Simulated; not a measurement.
# YGe: the cost of one run

Program: an electronic-structure code. Level of theory: DFT PBE, scalar-relativistic, plane waves, PAW. These are calculated values, not measurements.

2 further runs of the same task are left out: 1 that didn't finish, 1 set aside as unsound or not needed.

## Step 1: The system as given

The structure is orthorhombic, space group Cmcm (No. 63). The conventional cell has a = 4.280 Å, b = 10.557 Å, c = 3.843 Å, α = 90.00°, β = 90.00°, γ = 90.00°. Y (site symmetry m2m) is surrounded by 7 Si at 2.95 to 3.13 Å. Si (site symmetry m2m) is surrounded by 2 Si at 2.51 Å and 7 Y at 2.95 to 3.13 Å.

As a file:

```
CELL_PARAMETERS angstrom
2.14004 -5.27867 0.00000
2.14004 5.27867 0.00000
0.00000 0.00000 3.84253
ATOMIC_POSITIONS crystal
Y 0.14032 0.85968 0.25000
Y 0.85968 0.14032 0.75000
Si 0.42378 0.57622 0.25000
Si 0.57622 0.42378 0.75000
```

It goes back to an entry of the Materials Project.

This cell was relaxed beforehand with the same method: volume 21.70 Å³/atom, gap on the mesh none (metal).

(A quick probe on a coarse mesh, which set the mesh and smearing, is not shown.)

## Step 3: Rough relaxation on the coarse mesh (YGe, the other end member)

The input, input.yaml:

```yaml
crystal:
  lattice:
    - [2.183828128, -5.3866713383, 0.0]
    - [2.183828128, 5.3866713383, 0.0]
    - [0.0, 0.0, 3.9211497232]
  atoms:
    - { symbol: "Y", position: [0.1403170049, 0.8596829951, 0.25] }
    - { symbol: "Y", position: [0.8596829951, 0.1403170049, 0.75] }
    - { symbol: Ge, position: [0.4237764131, 0.5762235869, 0.25] }
    - { symbol: Ge, position: [0.5762235869, 0.4237764131, 0.75] }
basis:
  ecutwfc: 420
kpoints:
  mp_grid: { grid: [6, 6, 6] }
hamiltonian:
  xc: pbe
scf:
  occupations: { method: gaussian, width: 0.1 }
output:
  forces: true
  stress: true
  eigenvalues: true
relax:
  adjacent_minimum: "off"
  f_tol: 0.05
  max_steps: 60
  cell: { stress_tol: 0.5 }
```

Launch:

```
$ dft run input.yaml --threads 1 --pin off --max-ram 2560MiB --backend cpu --events-out ev --progress --plain --runs-dir out
```

What time and memory should one allow on 1 thread of Intel Xeon Platinum 8375C at 2.90GHz (Ice Lake), shared host?

About 34 s, with a peak of 0.5 GiB.
